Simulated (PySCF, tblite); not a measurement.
# C6H7GeO radical: geometry, infrared bands and EPR parameters

What infrared bands and EPR parameters should C6H7GeO radical (`[GeH3][O]c1[c]cccc1`) show?

Programs: tblite 0.8.0 and PySCF 2.14.0, with density-fitted response routines of our own. Each step states its level of theory. These are calculated values for one molecule in the gas phase, unless marked as measured. Atoms count from 0, in the outputs and in this text.

### 1 The starting structure

15 atoms, charge 0, multiplicity 2; geometry from: force field or distance geometry start.

Bonds of the start (Å): Ge0–O1 1.83, O1–C2 1.39, C2–C3 1.40, C3–C4 1.38, C4–C5 1.39, C5–C6 1.38, C6–C7 1.38, C7–C2 1.38, Ge0–H8 1.54, Ge0–H9 1.56, Ge0–H10 1.57, C4–H11 1.10, C5–H12 1.09, C6–H13 1.10, C7–H14 1.07.

### 2 Optimising the geometry with GFN2-xTB

Job settings and geometry (Å):

```
{"job": {"kind": "relax", "xc": "GFN2-xTB", "basis": "xTB"}, "charge": 0, "multiplicity": 2}
Ge     2.928200     0.147000    -0.383300
O      1.576600    -1.022700     0.013400
C      0.280900    -0.519000     0.071800
C      0.015300     0.834800    -0.193900
C     -1.274800     1.332300    -0.133800
C     -2.335000     0.482900     0.159600
C     -2.046800    -0.840300     0.405800
C     -0.766700    -1.365800     0.375900
H      3.819800    -0.386200    -1.520000
H      3.761200     0.470000     0.899700
H      2.287900     1.520500    -0.797400
H     -1.485800     2.392200    -0.339400
H     -3.343300     0.889200     0.205100
H     -2.867800    -1.527700     0.648000
H     -0.554300    -2.399200     0.566800
```

Started as:

```
OMP_NUM_THREADS=1 python probes_run.py task.json out
```

The driver reads the jobs from task.json and runs them one after another.

Log:

```text
step      E/eV     max force
  0    -606.95195    1.950
  1    -607.06644    0.677
  2    -607.11109    0.606
  3    -607.15227    0.495
  4    -607.16676    0.372
  5    -607.17664    0.278
  6    -607.18233    0.203
  7    -607.19022    0.247
  8    -607.19708    0.219
  9    -607.20211    0.206
 10    -607.20541    0.180
 11    -607.20755    0.143
 12    -607.20883    0.132
 13    -607.20997    0.098
 14    -607.21137    0.114
 15    -607.21311    0.103
 16    -607.21480    0.101
 17    -607.21597    0.069
 18    -607.21667    0.068
 19    -607.21722    0.066
 20    -607.21786    0.070
 21    -607.21869    0.074
 22    -607.21992    0.102
 23    -607.22179    0.135
 24    -607.22422    0.155
 25    -607.22644    0.144
 26    -607.22797    0.075
 27    -607.22907    0.083
 28    -607.23005    0.080
 29    -607.23105    0.094
 30    -607.23179    0.056
 31    -607.23224    0.050
 32    -607.23259    0.053
 33    -607.23305    0.086
 34    -607.23367    0.096
 35    -607.23434    0.070
 36    -607.23489    0.057
 37    -607.23536    0.062
 38    -607.23598    0.082
 39    -607.23687    0.101
 40    -607.23792    0.103
 41    -607.23887    0.084
 42    -607.23978    0.087
 43    -607.24091    0.102
 44    -607.24250    0.158
 45    -607.24459    0.196
 46    -607.24711    0.189
 47    -607.25019    0.140
 48    -607.25411    0.177
 49    -607.25613    0.319
 50    -607.25623    0.371
 51    -607.26714    0.203
 52    -607.27227    0.140
 53    -607.28661    0.282
 54    -607.29283    0.214
 55    -607.29875    0.195
 56    -607.30230    0.136
 57    -607.30600    0.132
 58    -607.30983    0.128
 59    -607.31279    0.133
 60    -607.31595    0.121
 61    -607.31889    0.125
 62    -607.32188    0.144
 63    -607.32427    0.105
 64    -607.32563    0.075
 65    -607.32674    0.056
 66    -607.32734    0.057
 67    -607.32783    0.053
 68    -607.32863    0.055
 69    -607.32972    0.063
 70    -607.33078    0.071
 71    -607.33148    0.051
 72    -607.33188    0.049
 73    -607.33219    0.056
 74    -607.33261    0.063
 75    -607.33310    0.061
 76    -607.33348    0.044
 77    -607.33371    0.027
 78    -607.33387    0.026
 79    -607.33403    0.033
 80    -607.33421    0.036
 81    -607.33439    0.032
 82    -607.33456    0.032
 83    -607.33473    0.038
 84    -607.33491    0.039
 85    -607.33507    0.030
 86    -607.33519    0.030
 87    -607.33531    0.032
 88    -607.33547    0.043
 89    -607.33571    0.050
 90    -607.33597    0.041
 91    -607.33618    0.036
 92    -607.33633    0.034
 93    -607.33645    0.032
 94    -607.33662    0.037
 95    -607.33681    0.033
 96    -607.33698    0.044
 97    -607.33710    0.039
 98    -607.33719    0.027
 99    -607.33726    0.021
100    -607.33730    0.016
101    -607.33732    0.014
102    -607.33734    0.010
103    -607.33734    0.007
```

Hardware: 1 thread of Arm Neoverse V2, shared host.

Step by step: (not every step is listed)

| step | energy from step 0 (eV) | largest force (eV/Å) |
| --- | --- | --- |
| 0 | 0.0000 | 1.9502 |
| 1 | -0.1145 | 0.6772 |
| 2 | -0.1591 | 0.6060 |
| 3 | -0.2003 | 0.4946 |
| 4 | -0.2148 | 0.3720 |
| 5 | -0.2247 | 0.2778 |
| 6 | -0.2304 | 0.2026 |
| 7 | -0.2383 | 0.2472 |
| 8 | -0.2451 | 0.2186 |
| 17 | -0.2640 | 0.0691 |
| 26 | -0.2760 | 0.0749 |
| 35 | -0.2824 | 0.0704 |
| 44 | -0.2905 | 0.1581 |
| 53 | -0.3347 | 0.2820 |
| 62 | -0.3699 | 0.1437 |
| 71 | -0.3795 | 0.0513 |
| 80 | -0.3823 | 0.0357 |
| 89 | -0.3838 | 0.0500 |
| 98 | -0.3852 | 0.0270 |
| 99 | -0.3853 | 0.0208 |
| 100 | -0.3854 | 0.0157 |
| 101 | -0.3854 | 0.0143 |
| 102 | -0.3854 | 0.0100 |
| 103 | -0.3854 | 0.0071 |

Distances of close pairs at the start and the end, largest changes first:

| bond | before (Å) | after (Å) | change (Å) |
| --- | --- | --- | --- |
| Ge0–H10 | 1.571 | 1.497 | -0.074 |
| Ge0–H9 | 1.563 | 1.497 | -0.067 |
| Ge0–H8 | 1.540 | 1.493 | -0.047 |
| O1–C2 | 1.391 | 1.347 | -0.044 |
| Ge0–O1 | 1.831 | 1.790 | -0.040 |
| C2–C3 | 1.405 | 1.376 | -0.029 |
| C3–C4 | 1.384 | 1.359 | -0.025 |
| C4–H11 | 1.100 | 1.080 | -0.021 |

The final coordinates are the input of the step that follows.

### 3 Infrared spectrum with GFN2-xTB

Job settings and geometry (Å):

```
{"job": {"kind": "ir", "xc": "GFN2-xTB", "basis": "xTB"}, "charge": 0, "multiplicity": 2}
Ge     2.806570     0.245862    -0.447441
O      1.576825    -1.032285    -0.202853
C      0.334094    -0.541254    -0.030155
C      0.075221     0.809815    -0.048296
C     -1.153889     1.366513     0.117711
C     -2.233804     0.505899     0.323332
C     -2.019959    -0.859844     0.350064
C     -0.755560    -1.390003     0.176137
H      4.036045    -0.586137    -0.602108
H      2.833881     1.112103     0.772972
H      2.454223     1.007355    -1.687491
H     -1.305744     2.435065     0.094992
H     -3.222963     0.916888     0.458890
H     -2.854640    -1.527271     0.509270
H     -0.574713    -2.454717     0.193064
```

Log:

```text
mode    cm-1     km/mol
  1      81.5      2.48
  2      92.1      3.59
  3     176.5      0.05
  4     241.5      0.30
  5     287.6     17.15
  6     379.0      2.00
  7     466.9     19.41
  8     488.2      0.71
  9     549.5     86.27
 10     568.9     68.50
 11     575.9     46.98
 12     616.5     21.44
 13     632.6     84.90
 14     729.3    301.20
 15     752.5     41.23
 16     802.9    138.40
 17     805.6    114.86
 18     820.1     29.96
 19     827.6     41.35
 20     882.7      1.14
 21     894.7      0.02
 22     962.5     32.39
 23    1063.9      0.53
 24    1120.7     10.35
 25    1156.9      0.35
 26    1199.8      4.12
 27    1250.8    189.74
 28    1291.6     45.57
 29    1409.3     36.15
 30    1435.5    112.42
 31    1520.2     11.47
 32    1605.4     57.41
 33    1965.4     47.87
 34    2034.4    480.22
 35    2072.9    438.31
 36    3069.7      0.89
 37    3073.8     10.67
 38    3080.3     38.32
 39    3087.8     23.16
```

Which atoms move in the most intense modes:

| cm⁻¹ | km/mol | atoms |
| --- | --- | --- |
| 550 | 86.3 | O1 41 %, C3 18 % |
| 729 | 301.2 | H8 41 %, H10 26 %, H9 26 % |
| 803 | 138.4 | H8 56 %, H9 21 %, H10 17 % |
| 806 | 114.9 | H10 49 %, H9 45 % |
| 1251 | 189.7 | C2 32 %, H13 21 %, O1 14 %, C7 11 % |
| 1436 | 112.4 | C6 29 %, C2 18 %, C3 14 %, H13 11 % |
| 2034 | 480.2 | H9 50 %, H10 48 % |
| 2073 | 438.3 | H8 84 % |

### 4 EPR parameters: B3LYP/def2-TZVP-core+pcH-1

Same as in step 3 but for these lines:

```diff
@@ -1,2 +1,2 @@
-{"job": {"kind": "ir", "xc": "GFN2-xTB", "basis": "xTB"}, "charge": 0, "multiplicity": 2}
+{"job": {"kind": "epr", "basis": "pcH-1"}, "charge": 0, "multiplicity": 2}
 Ge     2.806570     0.245862    -0.447441
```

Level: UKS B3LYP, def2-TZVP-core on Ge, pcH-1 on C H O, non-relativistic, mean-field spin-orbit, GIAO.

Log:

```text
UKS, coarse grid
  cycle   1  E = -2384.91021767  |g| = 1.42e+00
  cycle   2  E = -2384.62047919  |g| = 1.31e+00
  cycle   3  E = -2384.95749614  |g| = 5.98e-01
  cycle   4  E = -2385.06449937  |g| = 1.87e-01
  cycle   5  E = -2385.07465973  |g| = 4.64e-02
  cycle   6  E = -2385.07533001  |g| = 2.68e-02
  cycle   7  E = -2385.07572193  |g| = 2.83e-03
  cycle   8  E = -2385.07572916  |g| = 1.65e-03
  cycle   9  E = -2385.07573403  |g| = 9.72e-04
UKS, final grid
  cycle   1  E = -2385.07570246  |g| = 1.27e-03
  cycle   2  E = -2385.07570070  |g| = 2.41e-03
  cycle   3  E = -2385.07570378  |g| = 2.46e-04
  cycle   4  E = -2385.07570393  |g| = 2.41e-04
  cycle   5  E = -2385.07570406  |g| = 9.76e-05
  cycle   6  E = -2385.07570406  |g| = 4.83e-05
  cycle   7  E = -2385.07570407  |g| = 1.07e-05
E = -2385.07570407 Eh   <S^2> = 0.7567 (exact 0.7500)
g shifts (ppm)      1          2          3
  rmc          -162       -162       -162
  gc              9         28         14
  oz_so        -996       1687       2504
  total       -1148       1554       2356
hyperfine (MHz)  atom isotope    a_iso     a_fc   dipolar eigenvalues
    0  73Ge       0.45       0.44     -1.80      0.87      0.93
    1   17O     -11.88     -11.87     -5.37      1.46      3.91
    2   13C      -1.23      -1.20    -14.94     -5.72     20.66
    3   13C     357.47     357.50    -76.04    -59.92    135.96
    4   13C       3.63       3.64    -13.01     -1.68     14.68
    5   13C      44.77      44.80     -6.33     -2.80      9.13
    6   13C      -4.05      -4.05     -5.76      2.08      3.68
    7   13C      25.37      25.36     -5.06     -1.97      7.03
    8    1H      19.04      19.04     -1.25     -0.98      2.23
    9    1H      21.47      21.47     -4.47     -2.54      7.01
   10    1H      21.44      21.43     -4.47     -2.54      7.00
   11    1H      62.39      62.39     -6.61     -5.43     12.04
   12    1H      12.89      12.89     -3.16     -2.14      5.30
   13    1H       4.80       4.80     -1.59      0.19      1.40
   14    1H      28.80      28.80     -2.86     -1.83      4.69
```

Run time: 3.5 min. Hardware: 1 thread of Arm Neoverse V2, shared host; peak memory 1.4 GiB.

Principal g values 2.00117, 2.00387, 2.00468; g(iso) = 2.00324, against 2.00232 for a free electron.

Hyperfine couplings; where a row names several nuclei, a(iso) is their mean (it holds for fast rotation or exchange) and the dipolar term the largest among them:

| nuclei | isotope | a(iso) (MHz) | a(iso) (G, at g = 2.0023) | largest dipolar term (MHz) |
| --- | --- | --- | --- | --- |
| C3 | 13C | 357.5 | 127.6 | 136.0 |
| H11 | 1H | 62.4 | 22.3 | 12.0 |
| C5 | 13C | 44.8 | 16.0 | 9.1 |
| H14 | 1H | 28.8 | 10.3 | 4.7 |
| C7 | 13C | 25.4 | 9.1 | 7.0 |
| H8, H9, H10 | 1H | 20.7 | 7.4 | 7.0 |
| H12 | 1H | 12.9 | 4.6 | 5.3 |
| O1 | 17O | -11.9 | -4.2 | -5.4 |
| H13 | 1H | 4.8 | 1.7 | -1.6 |
| C6 | 13C | -4.0 | -1.4 | -5.8 |
| C4 | 13C | 3.6 | 1.3 | 14.7 |
| C2 | 13C | -1.2 | -0.4 | 20.7 |
| Ge0 | 73Ge | 0.5 | 0.2 | -1.8 |

Mulliken spin populations:

Ge0 0.02; O1 0.00; C2 -0.07; C3 0.97; C4 -0.06; C5 0.06; C6 -0.04; C7 0.04; H8 0.01; H9 0.01; H10 0.01; H11 0.02; H12 0.01; H13 0.00; H14 0.01

In first order the couplings over 0.8 MHz of 1H give 64 distinct lines over 61.0 G, if the averaged nuclei exchange fast; the same motion can average rows kept apart here too.

Orbitals, density, ELF and potential are computed afterwards from the orbital file.

ELF in a plane through or near 13 of the atoms.

Values, 10 rows by 14 columns:
```
0.00 0.00 0.00 0.00 0.00 0.00 0.00 0.00 0.00 0.00 0.00 0.00 0.00 0.00
0.00 0.00 0.00 0.00 0.00 0.00 0.00 0.01 0.09 0.00 0.00 0.00 0.00 0.00
0.00 0.00 0.00 0.00 0.00 0.00 0.01 0.59 1.00 0.60 0.00 0.00 0.00 0.00
0.00 0.00 0.00 0.05 0.11 0.05 0.73 0.42 0.71 0.14 0.88 0.67 0.00 0.00
0.00 0.00 0.06 0.21 0.17 0.13 0.80 0.47 0.67 0.22 1.00 0.94 0.00 0.00
0.00 0.41 1.00 0.78 0.58 0.65 0.36 0.49 0.30 0.67 0.14 0.00 0.00 0.00
0.00 0.31 1.00 1.00 0.11 0.46 0.51 0.76 0.69 0.56 1.00 0.62 0.00 0.00
0.00 0.00 0.11 0.13 0.02 0.46 0.02 0.99 0.93 0.02 0.83 0.05 0.00 0.00
0.00 0.00 0.00 0.00 0.00 0.00 0.01 0.84 0.63 0.00 0.00 0.00 0.00 0.00
0.00 0.00 0.00 0.00 0.00 0.00 0.00 0.00 0.00 0.00 0.00 0.00 0.00 0.00
```
The map spans 13.3 Å across and 10.2 Å up, centred on the molecule. Atoms in the plane (x, y in Å): Ge0 (-2.8, 0.1), O1 (-1.5, -1.1), C2 (-0.3, -0.6), C3 (-0.1, 0.8), C4 (1.1, 1.4), C5 (2.2, 0.6), C6 (2.1, -0.8), C7 (0.8, -1.4), H8 (-4.1, -0.8), H11 (1.2, 2.5), H12 (3.2, 1.1), H13 (3.0, -1.4), H14 (0.7, -2.4).

On the surface of density 0.002 e/bohr³ the electrostatic potential runs from -1.11 V near O1 to 1.45 V near H9.

The spin density lies nearest to C3 70 %.

### 5 Summary of results

```
                                                                  quantity                  value
                                 strongest single infrared mode (GFN2-xTB)  2034 cm⁻¹, 480 km/mol
                                              zero-point energy (GFN2-xTB)          63.0 kcal/mol
                                                            g(iso) (B3LYP)                2.00324
                                                                      ⟨S²⟩     0.757 (exact 0.75)
                                        largest a(iso) (averaged by class)   13C on C3, 357.5 MHz
potential on the surface of density 0.002 e/bohr³, 1st and 99th percentile     -1.11 V and 1.45 V
```

**Reading.** The optimisation took 103 steps and gained 0.385 eV; among the close pairs (by a distance rule), Ge0–H10 changed most, from 1.571 to 1.497 Å. All 39 modes are real, so the xTB geometry is a minimum. The strongest single mode, at 2034 cm⁻¹, moves mainly H9 and H10. Unscaled tight-binding wavenumbers are off by several per cent, some by more. Its intensities can rank the bands wrongly. C3 carries the largest spin population, 0.97 e. The isotropic g lies 0.9 ppt above the free-electron value. The hyperfine terms hold no scalar relativity, which the heavier nuclei need. These values are for one conformer; the search (at its own cheap level) found 2 more, at 0.00, 3.84 kcal/mol (those within 0.05 may be mirror or relabelled copies), and measured spectra average over such forms.
